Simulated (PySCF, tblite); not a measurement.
# C4H5BF radical: geometry, infrared bands and EPR parameters

What infrared bands and EPR parameters should C4H5BF radical (`CC1=C(BF)[CH]1`) show?

Programs: tblite 0.8.0 and PySCF 2.14.0, with density-fitted response routines of our own. Each step states its level of theory. These are calculated values for one molecule in the gas phase, unless marked as measured. Atoms are numbered from 0 throughout.

**1. Starting geometry**

11 atoms, charge 0, multiplicity 2; geometry from: force field or distance geometry start.

Bonds of the start (Å): C0–C1 1.47, C1–C2 1.46, C2–B3 1.56, B3–F4 1.43, C2–C5 1.40, C5–C1 1.41, C0–H6 1.11, C0–H7 1.10, C0–H8 1.11, B3–H9 1.19, C5–H10 1.11.

**2. Optimising the geometry with GFN2-xTB**

The job: settings as JSON, then the geometry in Å.

```
{"job": {"kind": "relax", "xc": "GFN2-xTB", "basis": "xTB"}, "charge": 0, "multiplicity": 2}
C     -1.850000     0.295500    -0.264500
C     -0.575800    -0.271600     0.204800
C      0.883300    -0.363100     0.149600
B      2.229000     0.091100    -0.492600
F      2.243300     1.044500    -1.553100
C      0.143100    -1.114100     1.075500
H     -2.695600    -0.123600     0.323000
H     -1.992100     0.054700    -1.331500
H     -1.835200     1.397300    -0.137700
H      3.239600    -0.368300    -0.075800
H      0.215900    -0.639700     2.076300
```

Run with:

```bash
OMP_NUM_THREADS=1 python probes_run.py task.json out
```

The driver reads the jobs from task.json and runs them one after another.

Standard output:

```text
step      E/eV     max force
  0    -460.70871    4.509
  1    -461.21125    2.033
  2    -461.46933    2.627
  3    -461.63267    1.719
  4    -461.75202    1.205
  5    -461.84248    1.106
  6    -461.97203    1.307
  7    -462.02555    0.563
  8    -462.04565    0.327
  9    -462.05759    0.352
 10    -462.07093    0.348
 11    -462.08637    0.467
 12    -462.10047    0.439
 13    -462.11453    0.338
 14    -462.12818    0.338
 15    -462.14476    0.333
 16    -462.15923    0.410
 17    -462.16954    0.245
 18    -462.17682    0.258
 19    -462.18194    0.219
 20    -462.18519    0.139
 21    -462.18733    0.145
 22    -462.18877    0.086
 23    -462.18997    0.086
 24    -462.19098    0.102
 25    -462.19166    0.093
 26    -462.19198    0.049
 27    -462.19212    0.030
 28    -462.19221    0.030
 29    -462.19232    0.034
 30    -462.19248    0.041
 31    -462.19274    0.056
 32    -462.19315    0.073
 33    -462.19366    0.068
 34    -462.19405    0.045
 35    -462.19424    0.044
 36    -462.19438    0.042
 37    -462.19458    0.037
 38    -462.19481    0.044
 39    -462.19502    0.037
 40    -462.19516    0.033
 41    -462.19526    0.036
 42    -462.19536    0.025
 43    -462.19542    0.015
 44    -462.19544    0.010
 45    -462.19545    0.008
```

Relaxation path: (not every step is listed)

```
step  energy from step 0 (eV)  largest force (eV/Å)
   0                   0.0000                4.5095
   1                  -0.5025                2.0333
   2                  -0.7606                2.6271
   3                  -0.9240                1.7190
   4                  -1.0433                1.2053
   5                  -1.1338                1.1056
   6                  -1.2633                1.3075
   7                  -1.3168                0.5631
   8                  -1.3369                0.3270
  11                  -1.3777                0.4675
  14                  -1.4195                0.3384
  17                  -1.4608                0.2448
  20                  -1.4765                0.1393
  23                  -1.4813                0.0855
  26                  -1.4833                0.0488
  29                  -1.4836                0.0336
  32                  -1.4844                0.0734
  35                  -1.4855                0.0439
  38                  -1.4861                0.0443
  40                  -1.4864                0.0334
  41                  -1.4866                0.0357
  42                  -1.4866                0.0247
  43                  -1.4867                0.0148
  44                  -1.4867                0.0103
  45                  -1.4867                0.0083
```

Distances of close pairs at the start and the end, largest changes first:

```
  bond  before (Å)  after (Å)  change (Å)
 C2–B3       1.559      1.479      -0.080
 C1–C5       1.409      1.334      -0.075
 B3–F4       1.426      1.353      -0.073
C5–H10       1.110      1.062      -0.048
 C2–C5       1.403      1.449      +0.046
 C0–H6       1.112      1.089      -0.023
 C0–H8       1.109      1.091      -0.018
 C1–C2       1.463      1.447      -0.016
```

The next job starts from the end point, and lists it.

**3. Infrared spectrum with GFN2-xTB**

The job: settings as JSON, then the geometry in Å.

```
{"job": {"kind": "ir", "xc": "GFN2-xTB", "basis": "xTB"}, "charge": 0, "multiplicity": 2}
C     -1.800241     0.313872    -0.283574
C     -0.541313    -0.133168     0.300161
C      0.900054    -0.182394     0.180589
B      2.168195     0.111753    -0.521681
F      2.109719     0.778050    -1.697515
C      0.133458    -0.747255     1.273346
H     -2.657607    -0.088060     0.254221
H     -1.845371     0.015091    -1.330868
H     -1.836860     1.403934    -0.256174
H      3.235318    -0.189757    -0.136815
H      0.140071    -1.279395     2.192347
```

Standard output:

```text
mode    cm-1     km/mol
  1      72.6      1.52
  2     102.0      1.78
  3     161.7      0.25
  4     217.1      3.07
  5     316.2      1.29
  6     383.6      0.04
  7     466.7      6.77
  8     655.3     90.92
  9     672.4      4.31
 10     684.2      0.23
 11     820.8     31.56
 12     919.4     14.09
 13     989.3     15.10
 14     998.8     29.61
 15    1001.2      1.50
 16    1092.7    116.09
 17    1150.3    266.89
 18    1377.6     14.92
 19    1441.4      7.24
 20    1446.9     23.12
 21    1530.5     28.63
 22    1867.5     33.57
 23    2606.0    187.43
 24    2993.4      5.10
 25    3012.6      6.06
 26    3019.9     23.18
 27    3232.7      1.52
```

Which atoms move in the most intense modes:

```
cm⁻¹  km/mol                               atoms
 655    90.9          H9 53 %, B3 28 %, H10 12 %
 821    31.6          B3 35 %, H10 18 %, C2 17 %
 999    29.6           H9 49 %, F4 18 %, B3 13 %
1093   116.1  H6 27 %, C1 19 %, C0 17 %, B3 10 %
1150   266.9  B3 43 %, H9 16 %, C1 11 %, F4 10 %
1530    28.6  C2 46 %, C1 21 %, B3 16 %, C5 12 %
1868    33.6           C1 47 %, C2 23 %, C5 22 %
2606   187.4                             H9 92 %
```

**4. g tensor and hyperfine couplings: B3LYP/pcH-1**

Same as in step 3 but for these lines:

```diff
@@ -1,2 +1,2 @@
-{"job": {"kind": "ir", "xc": "GFN2-xTB", "basis": "xTB"}, "charge": 0, "multiplicity": 2}
+{"job": {"kind": "epr", "basis": "pcH-1"}, "charge": 0, "multiplicity": 2}
 C     -1.800241     0.313872    -0.283574
```

Level: UKS B3LYP, pcH-1 on B C F H, non-relativistic, mean-field spin-orbit, GIAO.

Standard output:

```text
UKS, coarse grid
  cycle   1  E = -280.02249193  |g| = 3.95e-01
  cycle   2  E = -279.96854574  |g| = 6.10e-01
  cycle   3  E = -280.08393206  |g| = 6.52e-02
  cycle   4  E = -280.08544582  |g| = 3.21e-02
  cycle   5  E = -280.08585485  |g| = 1.17e-02
  cycle   6  E = -280.08591964  |g| = 3.47e-03
  cycle   7  E = -280.08592585  |g| = 1.79e-03
  cycle   8  E = -280.08592785  |g| = 7.56e-04
UKS, final grid
  cycle   1  E = -280.08595175  |g| = 1.18e-03
  cycle   2  E = -280.08595021  |g| = 2.16e-03
  cycle   3  E = -280.08595247  |g| = 1.48e-04
  cycle   4  E = -280.08595248  |g| = 6.31e-05
  cycle   5  E = -280.08595249  |g| = 3.53e-05
  cycle   6  E = -280.08595249  |g| = 1.19e-05
E = -280.08595249 Eh   <S^2> = 0.7519 (exact 0.7500)
g shifts (ppm)      1          2          3
  rmc          -144       -144       -144
  gc             -5         31         25
  oz_so         -31       1079       1460
  total        -180        965       1340
hyperfine (MHz)  atom isotope    a_iso     a_fc   dipolar eigenvalues
    0   13C      -4.78      -4.78     -0.65     -0.25      0.90
    1   13C      -4.90      -4.90     -9.67     -5.24     14.91
    2   13C      15.23      15.23    -42.00    -41.43     83.43
    3   11B      -3.25      -3.25    -18.80    -13.32     32.12
    4   19F      60.11      60.11   -115.08   -113.72    228.81
    5   13C       3.24       3.24    -16.03    -12.26     28.29
    6    1H      -1.05      -1.05     -1.67     -1.44      3.11
    7    1H       8.30       8.30     -1.83     -1.50      3.33
    8    1H      11.98      11.98     -1.85     -1.47      3.32
    9    1H     -21.89     -21.89     -9.77     -2.01     11.78
   10    1H     -15.62     -15.62     -8.58     -1.32      9.89
```

Wall time 22 s (1 thread of Arm Neoverse V2, shared host); peak memory 0.7 GiB.

Principal g values 2.00214, 2.00328, 2.00366; g(iso) = 2.00303, against 2.00232 for a free electron.

Mean a(iso) over the nuclei that a row names, and the largest dipolar term of the row (other rows stand at the frozen geometry):

```
    nuclei  isotope  a(iso) (MHz)  a(iso) (G, at g = 2.0023)  largest dipolar term (MHz)
        F4      19F          60.1                       21.5                       228.8
        H9       1H         -21.9                       -7.8                        11.8
       H10       1H         -15.6                       -5.6                         9.9
        C2      13C          15.2                        5.4                        83.4
H6, H7, H8       1H           6.4                        2.3                         3.3
        C1      13C          -4.9                       -1.7                        14.9
        C0      13C          -4.8                       -1.7                         0.9
        B3      11B          -3.2                       -1.2                        32.1
        C5      13C           3.2                        1.2                        28.3
```

Mulliken spin populations:

```
atom  value (e)
  C0      -0.01
  C1       0.05
  C2       0.52
  B3       0.28
  F4       0.04
  C5       0.13
  H6       0.00
  H7       0.01
  H8       0.01
  H9      -0.02
 H10      -0.01
```

In first order the couplings over 0.8 MHz of 19F, 1H, 11B give 128 distinct lines over 45.2 G, if the averaged nuclei exchange fast; the same motion can average rows kept apart here too.

Orbitals, density, ELF and potential are computed afterwards from the orbital file.

ELF in a plane through or near 9 of the atoms.

Ten even steps from '0' (0.00) to '9' (1.00):
```
0000000000000000000000000000
0000000000000000000000000000
0000000000000000000000000000
0000000000028997100000000000
0000000000069999400000000000
0000000000059998300000000000
0000000000257776300000000000
0000586101586738610045100000
0007999813667576632899810000
0029999946862846687999920000
0019999922966986933899710000
0004665311334442432442100000
0000001678500000266410000000
0000015856840000122100000000
0000014788630000000000000000
0000000222100000000000000000
0000000000000000000000000000
0000000000000000000000000000
0000000000000000000000000000
0000000000000000000000000000
```
The map spans 11.7 Å across and 10.3 Å up, centred on the molecule. Atoms in the plane (x, y in Å): C0 (1.8, -0.5), C1 (0.6, 0.3), C2 (-0.9, 0.3), B3 (-2.2, -0.4), F4 (-2.2, -1.8), C5 (-0.1, 1.5), H6 (2.7, 0.2), H9 (-3.2, 0.1), H10 (-0.1, 2.5).

On the surface of density 0.002 e/bohr³ the electrostatic potential runs from -1.46 V near F4 to 1.51 V near H10.

The spin density lies nearest to C2 43 %; B3 24 %; C5 12 %; C1 7 %.

**5. What came out**

```
                                                                  quantity                  value
                                 strongest single infrared mode (GFN2-xTB)  1150 cm⁻¹, 267 km/mol
                                              zero-point energy (GFN2-xTB)          47.5 kcal/mol
                                                            g(iso) (B3LYP)                2.00303
                                                                      ⟨S²⟩     0.752 (exact 0.75)
                                        largest a(iso) (averaged by class)    19F on F4, 60.1 MHz
potential on the surface of density 0.002 e/bohr³, 1st and 99th percentile     -1.46 V and 1.51 V
```

**Reading.** Over 45 steps the energy fell by 1.487 eV; of the close pairs, C2–B3 changed most, 1.559 to 1.479 Å. No mode is imaginary among the 27: a minimum at this level. The strongest single mode, at 1150 cm⁻¹, is carried by B3, H9, C1, F4. Unscaled tight-binding wavenumbers are off by several per cent, some by more. Its intensities can rank the bands wrongly. The largest share of the spin, 0.52 e, sits on C2. The isotropic g lies 0.7 ppt above the free-electron value. These values are for one conformer; the search (at its own cheap level) found 1 more, at 0.17 kcal/mol, and measured spectra average over such forms.
